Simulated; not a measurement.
# B2Pt3: a trial structure relaxed, part 3 of 4

The task: take a trial cell of B2Pt3 to zero force and stress.

DFT PBE, scalar-relativistic, plane waves, PAW. The steps go on from the part before.

**4. Coarse relaxation, continued**

The end of the coarse run is made exact in the group found at a tolerance of 0.06 Å and reduced to its primitive cell.

input.yaml reads:

```yaml
crystal:
  lattice:
    - [5.2332464031, 0.0, 0.0]
    - [-2.6166232015, 4.5321243293, 0.0]
    - [0.0, 0.0, 3.0224156423]
  atoms:
    - { symbol: B, position: [0.0, 0.0, 0.2462660141] }
    - { symbol: B, position: [0.0, 0.0, 0.7537339859] }
    - { symbol: Pt, position: [0.5, 0.5, 0.0] }
    - { symbol: Pt, position: [0.5, 0.0, 0.0] }
    - { symbol: Pt, position: [0.0, 0.5, 0.0] }
basis:
  ecutwfc: 420
kpoints:
  mp_grid: { grid: [6, 6, 6] }
hamiltonian:
  xc: pbe
scf:
  occupations: { method: gaussian, width: 0.1 }
  lower_state_search: "off"
output:
  forces: true
  stress: true
  eigenvalues: true
relax:
  adjacent_minimum: "off"
  f_tol: 0.04
  max_steps: 70
  cell: { stress_tol: 0.4 }
```

Started as:

```
dft run input.yaml --threads 1 --pin off --max-ram 2560MiB --backend cpu --events-out ev --progress --plain --runs-dir out
```

Output:

```text
Warning: RAYON_NUM_THREADS=1 ignored (pool sized by the plan → 1); use --threads N
Engine: dft, x86_64-unknown-linux-gnu
Pseudopotentials: kind: paw
Pseudopotential: B, paw, valence charge 3, recommended cutoff 420 eV (normal), B.paw
Pseudopotential: Pt, paw, valence charge 18, recommended cutoff 420 eV (normal), Pt.paw
Functional definition: PBE
  parameter kappa = 0.804
  parameter beta = 0.06672455060314922
  exchange = pbe_x(kappa = kappa, mu = beta*pi^2/3)
  correlation = pbe_c(beta = beta)
Crystal: 5 atoms, lattice volume = 71.685 Å³
Basis set: ecut = 420 eV, 1409 PW (Γ), exchange–correlation on 72×72×48 points (8 copies of the dense FFT grid, shifted against one another)
Bands: 36, of which v1, the nominal top of the filled ones, is band 30 counted from 1 (29 counted from 0)
Symmetry: 24 space group operations
Space group: P6/mmm (ITA 191), of the structure as read, at distance tolerance 4.2e-5 Å
k-points: 28 of 216
Non-local potential: B, projectors of the file, l = 0: 2, l = 1: 2, l = 2: 1
Non-local potential: Pt, projectors of the file, l = 0: 3, l = 1: 2, l = 2: 2, l = 3: 1
PAW form: soft (Blöchl's): semilocal exchange-correlation on the pseudo side does not see the compensation charge
PAW one-centre angular grid: B, 110 points (default); XC on 64 Gauss nodes
PAW one-centre angular grid: Pt, 590 points (default); XC on 64 Gauss nodes
Initial density: superposition of atomic densities (neutral atoms: chi_scale 0, normalization atom), corrected by the library's trained network
Initial wavefunctions: pseudopotential atomic-orbital guess
Functional: x = pbe(κ = 0.804, μ = 0.2195149727645171), c = pbe(β = 0.06672455060314922)
SCF iter   1: F=—  HF=-37877.879447 eV  |F-HF|=—  |Δ(HF+E_count)|=         —  Δρ=8.55e-3  dr2=2.54e-2  ethr=1.77e-3  ⟨swp⟩=5.2  Hψ=3649  notcnv=0  defer=1
preconditioner: auto → Kerker (q_TF=auto, 2.649 Å⁻¹)  [metal: Δε(μ)=0.028 eV  Ē_g=6.851 eV  σ=0.100 eV  W_gap=0.15  n_scr=26 (ndim 8)  ℏωp=26.3 eV  f_vac=0.000  D(μ)=3.36/eV (n_scr^D=32)]
SCF iter   2: F=—  HF=-37877.877559 eV  |F-HF|=—  |Δ(HF+E_count)|=   1.89e-3  Δρ=4.66e-3  dr2=9.79e-3  ethr=4.23e-5  ⟨swp⟩=1.7  Hψ=1307  notcnv=0  defer=1
SCF iter   3: F=—  HF=-37877.875682 eV  |F-HF|=—  |Δ(HF+E_count)|=   1.88e-3  Δρ=6.16e-4  dr2=2.88e-4  ethr=1.63e-5  ⟨swp⟩=2.1  Hψ=1409  notcnv=0  defer=1
SCF iter   4: F=—  HF=-37877.875645 eV  |F-HF|=—  |Δ(HF+E_count)|=   3.77e-5  Δρ=1.19e-4  dr2=9.44e-6  ethr=4.80e-7  ⟨swp⟩=2.2  Hψ=1429  notcnv=0  defer=1
SCF iter   5: F=—  HF=-37877.875663 eV  |F-HF|=—  |Δ(HF+E_count)|=   1.79e-5  Δρ=3.21e-5  dr2=1.02e-6  ethr=1.57e-8  ⟨swp⟩=1.7  Hψ=1143  notcnv=0  defer=1
SCF iter   6: F=-37877.875663 eV  HF=-37877.875663 eV  |F-HF|=1.49e-8  |Δ(HF+E_count)|=   3.15e-8  Δρ=8.93e-6  dr2=8.40e-8  ethr=1.67e-10  ⟨swp⟩=6.6  Hψ=4002  notcnv=0
SCF 1 converged in 6 iterations: F = -37877.875663 eV  dr2 = 8.40e-8
relax step   1: F+E_penalty+E_count = -37877.87566256 eV  Δ(F+E_penalty+E_count) = +0.000e0 eV  max|allowed force component| = 2.082e-1 eV/Å  Δτ_max = 0.0000 Å  P = +0.391 GPa  Ω = 71.685 Å³  (6 SCF iters, dr2 threshold 1.00e-7 eV, accepted)
Crystal: 5 atoms, lattice volume = 71.316 Å³
Basis set: ecut = 420 eV, 1361 PW (Γ), exchange–correlation on 72×72×48 points (8 copies of the dense FFT grid, shifted against one another)
Initial density: handed on by an earlier stage of this run
Initial wavefunctions: those handed on with the density
iter 1 solved again at ethr=4.19e-6 eV; its pass at ethr=3.10e-3 eV (dr2=2.52e-3 eV) is discarded
SCF iter   1: F=—  HF=-37877.889715 eV  |F-HF|=—  |Δ(HF+E_count)|=         —  Δρ=2.36e-3  dr2=2.78e-3  ethr=4.19e-6  ⟨swp⟩=2.0  Hψ=4878  notcnv=0
preconditioner: auto → Kerker (q_TF=auto, 2.651 Å⁻¹)  [metal: Δε(μ)=0.036 eV  Ē_g=6.914 eV  σ=0.100 eV  W_gap=0.19  n_scr=26 (ndim 8)  ℏωp=26.4 eV  f_vac=0.000  D(μ)=3.17/eV (n_scr^D=32)]
SCF iter   2: F=—  HF=-37877.889254 eV  |F-HF|=—  |Δ(HF+E_count)|=   4.60e-4  Δρ=1.34e-3  dr2=9.46e-4  ethr=4.19e-6  ⟨swp⟩=1.1  Hψ=1012  notcnv=0
SCF iter   3: F=—  HF=-37877.889014 eV  |F-HF|=—  |Δ(HF+E_count)|=   2.40e-4  Δρ=1.35e-4  dr2=1.32e-5  ethr=1.58e-6  ⟨swp⟩=2.0  Hψ=1366  notcnv=0
SCF iter   4: F=—  HF=-37877.889033 eV  |F-HF|=—  |Δ(HF+E_count)|=   1.91e-5  Δρ=3.00e-5  dr2=9.33e-7  ethr=2.19e-8  ⟨swp⟩=2.1  Hψ=1405  notcnv=0
iter 5 did not close the SCF: its close was put off for the readings that it lacked (scf_convergence_deferred on its scf_iter line)
SCF iter   5: F=-37877.889033 eV  HF=-37877.889033 eV  |F-HF|=3.26e-8  |Δ(HF+E_count)|=   1.75e-8  Δρ=8.54e-6  dr2=9.17e-8  ethr=1.55e-9  ⟨swp⟩=2.2  Hψ=1449  notcnv=0
SCF iter   6: F=-37877.889033 eV  HF=-37877.889033 eV  |F-HF|=3.30e-9  |Δ(HF+E_count)|=   6.77e-9  Δρ=2.19e-6  dr2=6.60e-9  ethr=1.53e-10  ⟨swp⟩=2.6  Hψ=3194  notcnv=0
SCF 2 converged in 6 iterations: F = -37877.889033 eV  dr2 = 6.60e-9
relax step   2: F+E_penalty+E_count = -37877.88903310 eV  Δ(F+E_penalty+E_count) = -1.337e-2 eV  max|allowed force component| = 7.229e-2 eV/Å  Δτ_max = 0.0009 Å  P = +1.482 GPa  Ω = 71.316 Å³  energy of the carried Pulay correction = +2.533e-4 eV  (6 SCF iters, dr2 threshold 5.00e-7 eV, accepted)
Crystal: 5 atoms, lattice volume = 72.025 Å³
Basis set: ecut = 420 eV, 1397 PW (Γ), exchange–correlation on 72×72×48 points (8 copies of the dense FFT grid, shifted against one another)
iter 1 solved again at ethr=1.44e-5 eV; its pass at ethr=3.10e-3 eV (dr2=8.66e-3 eV) is discarded
SCF iter   1: F=—  HF=-37877.893316 eV  |F-HF|=—  |Δ(HF+E_count)|=         —  Δρ=2.17e-3  dr2=9.47e-3  ethr=1.44e-5  ⟨swp⟩=2.0  Hψ=4239  notcnv=0
preconditioner: auto → Kerker (q_TF=auto, 2.646 Å⁻¹)  [metal: Δε(μ)=0.009 eV  Ē_g=6.869 eV  σ=0.100 eV  W_gap=0.05  n_scr=26 (ndim 8)  ℏωp=26.3 eV  f_vac=0.000  D(μ)=3.22/eV (n_scr^D=32)]
SCF iter   2: F=—  HF=-37877.892161 eV  |F-HF|=—  |Δ(HF+E_count)|=   1.15e-3  Δρ=1.31e-3  dr2=3.84e-3  ethr=1.44e-5  ⟨swp⟩=1.0  Hψ=1008  notcnv=0
SCF iter   3: F=—  HF=-37877.891329 eV  |F-HF|=—  |Δ(HF+E_count)|=   8.32e-4  Δρ=2.00e-4  dr2=9.24e-5  ethr=6.40e-6  ⟨swp⟩=1.9  Hψ=1172  notcnv=0
SCF iter   4: F=—  HF=-37877.891315 eV  |F-HF|=—  |Δ(HF+E_count)|=   1.42e-5  Δρ=5.45e-5  dr2=3.34e-6  ethr=1.54e-7  ⟨swp⟩=1.9  Hψ=1295  notcnv=0
iter 5 did not close the SCF: its close was put off for the readings that it lacked (scf_convergence_deferred on its scf_iter line)
SCF iter   5: F=-37877.891314 eV  HF=-37877.891314 eV  |F-HF|=1.89e-8  |Δ(HF+E_count)|=   8.03e-7  Δρ=1.36e-5  dr2=1.58e-7  ethr=5.57e-9  ⟨swp⟩=2.0  Hψ=1385  notcnv=0
SCF iter   6: F=-37877.891314 eV  HF=-37877.891314 eV  |F-HF|=5.46e-10  |Δ(HF+E_count)|=   2.52e-9  Δρ=3.54e-6  dr2=1.18e-8  ethr=2.64e-10  ⟨swp⟩=2.6  Hψ=3497  notcnv=0
SCF 3 converged in 6 iterations: F = -37877.891314 eV  dr2 = 1.18e-8
relax step   3: F+E_penalty+E_count = -37877.89131429 eV  Δ(F+E_penalty+E_count) = -2.281e-3 eV  max|allowed force component| = 3.891e-3 eV/Å  Δτ_max = 0.0004 Å  P = -0.228 GPa  Ω = 72.025 Å³  energy of the carried Pulay correction = -2.323e-4 eV  (6 SCF iters, dr2 threshold 5.00e-7 eV, accepted)
Initial wavefunctions: pseudopotential atomic-orbital guess (no wavefunctions were taken with the density)
iter 1 solved again at ethr=9.51e-8 eV; its pass at ethr=3.10e-3 eV (dr2=5.71e-5 eV) is discarded
SCF iter   1: F=—  HF=-37877.891461 eV  |F-HF|=—  |Δ(HF+E_count)|=         —  Δρ=4.44e-5  dr2=1.18e-7  ethr=9.51e-8  ⟨swp⟩=3.2  Hψ=5910  notcnv=0
preconditioner: auto → Kerker (q_TF=auto, 2.646 Å⁻¹)  [metal: Δε(μ)=0.008 eV  Ē_g=6.848 eV  σ=0.100 eV  W_gap=0.05  n_scr=26 (ndim 8)  ℏωp=26.3 eV  f_vac=0.000  D(μ)=3.29/eV (n_scr^D=32)]
SCF iter   2: F=—  HF=-37877.891478 eV  |F-HF|=—  |Δ(HF+E_count)|=   1.71e-5  Δρ=2.33e-5  dr2=3.50e-8  ethr=1.96e-10  ⟨swp⟩=2.8  Hψ=1900  notcnv=0
iter 3 did not close the SCF: its close was put off for the readings that it lacked (scf_convergence_deferred on its scf_iter line)
SCF iter   3: F=-37877.891479 eV  HF=-37877.891479 eV  |F-HF|=5.82e-11  |Δ(HF+E_count)|=   9.17e-7  Δρ=1.36e-6  dr2=1.27e-9  ethr=5.83e-11  ⟨swp⟩=2.1  Hψ=1405  notcnv=0
iter 4 did not close the SCF: its close was put off for the readings that it lacked (scf_convergence_deferred on its scf_iter line)
SCF iter   4: F=-37877.891479 eV  HF=-37877.891479 eV  |F-HF|=3.64e-11  |Δ(HF+E_count)|=  1.89e-10  Δρ=4.99e-7  dr2=2.60e-10  ethr=2.12e-12  ⟨swp⟩=2.5  Hψ=1437  notcnv=0
iter 5 did not close the SCF: its close was put off for the readings that it lacked (scf_convergence_deferred on its scf_iter line)
SCF iter   5: F=-37877.891479 eV  HF=-37877.891479 eV  |F-HF|=1.46e-11  |Δ(HF+E_count)|=  9.46e-11  Δρ=1.37e-7  dr2=1.99e-11  ethr=1.00e-12  ⟨swp⟩=1.0  Hψ=1008  notcnv=0
SCF iter   6: F=-37877.891479 eV  HF=-37877.891479 eV  |F-HF|=1.46e-11  |Δ(HF+E_count)|=    0.00e0  Δρ=2.45e-8  dr2=5.45e-13  ethr=1.00e-12  ⟨swp⟩=1.8  Hψ=2460  notcnv=0
SCF 4 converged in 6 iterations: F = -37877.891479 eV  dr2 = 5.45e-13
relax step   4: F+E_penalty+E_count = -37877.89147881 eV  Δ(F+E_penalty+E_count) = -1.645e-4 eV  max|allowed force component| = 3.906e-3 eV/Å  Δτ_max = 0.0000 Å  P = -0.222 GPa  Ω = 72.025 Å³  stress off target by 2.29e-1 GPa  SCF on the basis re-selected at this cell (its energy is not comparable with the rows above)  (6 SCF iters)
basis re-selected at this cell: Δ(F+E_penalty+E_count) = -1.645e-4 eV, ΔP = +0.006 GPa vs the last step (what re-selecting the basis moved, of the pressure what is left beyond the Pulay correction that the steps carried, after the strain that the cell walked since its last selection, with what the two solves' SCF thresholds leave and, on support functions, any second-order correction that the steps lacked; it is no measure of the basis error at this ecutwfc). This SCF's stress stands 2.29e-1 GPa from its target on what of the cell is left free (relax.cell.stress_tol is 4.00e-1 GPa) and its largest allowed force component is 3.91e-3 eV/Å (relax.f_tol is 4.00e-2 eV/Å): within both
SCF converged after 6 iterations
Free energy (F): -37877.891479 eV
Harris-Foulkes:  -37877.891479 eV  (|F-HF|=1.46e-11)
Internal energy: -37877.875044 eV  (E = F + TS)
E sigma→0 (E₀):  -37877.883262 eV
Entropy (-TS):   -0.016435 eV (-3.287 meV/atom)
Fermi energy:    15.459395 eV
--- Per-component energies (eV) ---
  E_band       = -717.133810
  E_kinetic    = 2003.075172
  E_local      = -6318.155122  (includes V_loc(G=0)·N_el)
  E_nonlocal   = 628.648737
  E_hartree    = 2410.617550
  E_xc         = -845.292807
  E_vxc        = -978.750191  (∫ρ·V_xc dr)
  E_paw        = -28520.592389  (= ΣΔE_a)
  E_vpaw       = -873.188081  (= ΣTr[D̂ρ^β])
  E_aug_tail   = 0.000608  (compensation charges beyond the density's cutoff)
  E_ewald      = -7236.176792
  E_smearing   = -0.016435  (= −TS)
  E_closure    = 0.000000  (closes the sum)
  Σ components = -37877.891479   (vs F -37877.891479, Δ=0.00e0)
--- Forces (eV/Å), atoms counted from 1 ---
  atom   1  B      0.00000000    -0.00000000    -0.00390594
  atom   2  B      0.00000000     0.00000000     0.00390594
  atom   3  Pt    -0.00000000    -0.00000000     0.00000000
  atom   4  Pt     0.00000000     0.00000000     0.00000000
  atom   5  Pt     0.00000000    -0.00000000     0.00000000
  max |Σ_I F_I| component: 2.89e-19 eV/Å
--- Stress (GPa, compression-positive) ---
       -0.229411       0.000000       0.000000
        0.000000      -0.229411       0.000000
        0.000000       0.000000      -0.206301
  P = ⅓ Tr σ = -0.2217 GPa (-2.217 kbar)
--- Band table (eV; the first three rows and the last of 28) ---
  k-point 0: bands = ["-82.3750", "-82.3341", "-82.3341", "-37.1175", "-36.8337", "-36.8337", "-36.5035", "-36.4620", "-36.4620", "-36.3636", "-36.2967", "-36.2967", "4.1779", "8.2287", "10.1603", "10.1603", "10.4827", "11.7376", "11.7376", "12.0072", "12.2047", "12.4311", "12.4311", "13.1309", "13.1309", "14.3598", "14.3598", "14.6606", "15.1133", "15.5397", "15.5397", "16.6703", "17.1493", "21.4883", "21.4883", "21.7403"]
  k-point 1: bands = ["-82.3744", "-82.3335", "-82.3335", "-37.1154", "-36.8319", "-36.8319", "-36.5022", "-36.4607", "-36.4607", "-36.3839", "-36.3155", "-36.3155", "4.4897", "8.3836", "10.2154", "10.2453", "10.2453", "11.5641", "11.5641", "11.5710", "12.1557", "13.0967", "13.0967", "13.3926", "13.3926", "14.3964", "14.3964", "14.6989", "14.9024", "15.3710", "15.3710", "17.1573", "17.5960", "21.4758", "21.4758", "21.9002"]
  k-point 2: bands = ["-82.3732", "-82.3324", "-82.3324", "-37.1113", "-36.8283", "-36.8283", "-36.4995", "-36.4583", "-36.4583", "-36.4243", "-36.3529", "-36.3529", "5.3240", "8.6587", "8.9752", "10.3994", "10.3994", "10.6749", "11.1763", "11.1763", "13.5744", "14.2341", "14.2341", "14.4292", "14.4292", "14.5109", "14.8799", "14.9023", "14.9023", "15.0578", "15.0578", "17.1735", "19.1505", "20.0655", "20.4582", "20.4582"]
  k-point 27: bands = ["-82.3522", "-82.3522", "-82.3318", "-36.8617", "-36.8617", "-36.7321", "-36.5891", "-36.5891", "-36.5549", "-36.4081", "-36.4081", "-36.3716", "7.0332", "7.6512", "10.6054", "10.6054", "11.3846", "11.4959", "11.4959", "11.5317", "11.5317", "12.5082", "12.5082", "13.1228", "14.1707", "14.1707", "14.2960", "15.0036", "15.7254", "16.6312", "16.6312", "16.7020", "16.7020", "20.6060", "20.9241", "20.9241"]
--- Relaxed structure (3 steps of the walk, 3 accepted, 1 SCFs on fresh bases) ---
  F+E_penalty+E_count = -37877.89147881 eV   max|allowed force component| = 3.906e-3 eV/Å   (the final SCF, on the basis selected at the relaxed cell)
  cell:  # Å, volume = 72.0249 Å³
    - [5.212639205444022, -2.8753880225472996e-11, 0.0]
    - [-2.606319602697109, 4.514277972691632, 0.0]
    - [0.0, 0.0, 3.0608132739254152]
  atoms:
    - { symbol: B, position: [7.418414753909442e-35, 1.2814923128123036e-35, 0.24666910241682932] }
    - { symbol: B, position: [-7.268711577185069e-36, -1.3501041637538664e-36, 0.7533308975831707] }
    - { symbol: Pt, position: [0.4999999999999999, 0.49999999999999994, 0.0] }
    - { symbol: Pt, position: [0.5, 4.0389678347315804e-28, 0.0] }
    - { symbol: Pt, position: [-2.7755575615628914e-17, 0.4999999999999999, 0.0] }
```


Relaxation path:

| step | energy from step 1 (eV/cell) | largest force component (eV/Å) | pressure (GPa) | volume (Å³) |
| --- | --- | --- | --- | --- |
| 1 | 0.0000 | 0.2082 | 0.39 | 71.68 |
| 2 | -0.0134 | 0.0723 | 1.48 | 71.32 |
| 3 | -0.0157 | 0.0039 | -0.23 | 72.02 |
| 4 | -0.0158 | 0.0039 | -0.22 | 72.02 |

Step 1 is the start. Step 4 repeats the geometry before it on a plane-wave basis chosen anew for that cell, so its energy need not be comparable with the rows above.

|  | before | after | change |
| --- | --- | --- | --- |
| a (Å) | 5.233 | 5.213 | -0.4 % |
| b (Å) | 5.233 | 5.213 | -0.4 % |
| c (Å) | 3.022 | 3.061 | +1.3 % |
| volume (Å³/atom) | 14.34 | 14.40 | +0.5 % |
| shortest distance (Å) | 1.489 | 1.510 | +1.4 % |
| space group (0.01 Å) | P6/mmm | P6/mmm | same |

Forces and stress were held to the start's 24 operations: a distortion of lower symmetry was not tested.

(Continued in part 4 of 4.)

Time and hardware: 5 of the runs behind this (inputs of 5 atoms) needed 3.6 to 62 s of wall time each (median 42 s), on one thread of Intel Xeon Platinum 8488C (Sapphire Rapids). Among them: PBE single point, 3.6 s; PBE cell relaxation (3 runs), 10 to 59 s each. The times give a sense of scale, and aren't a controlled comparison. The hosts were shared with other jobs. The program was a development build.
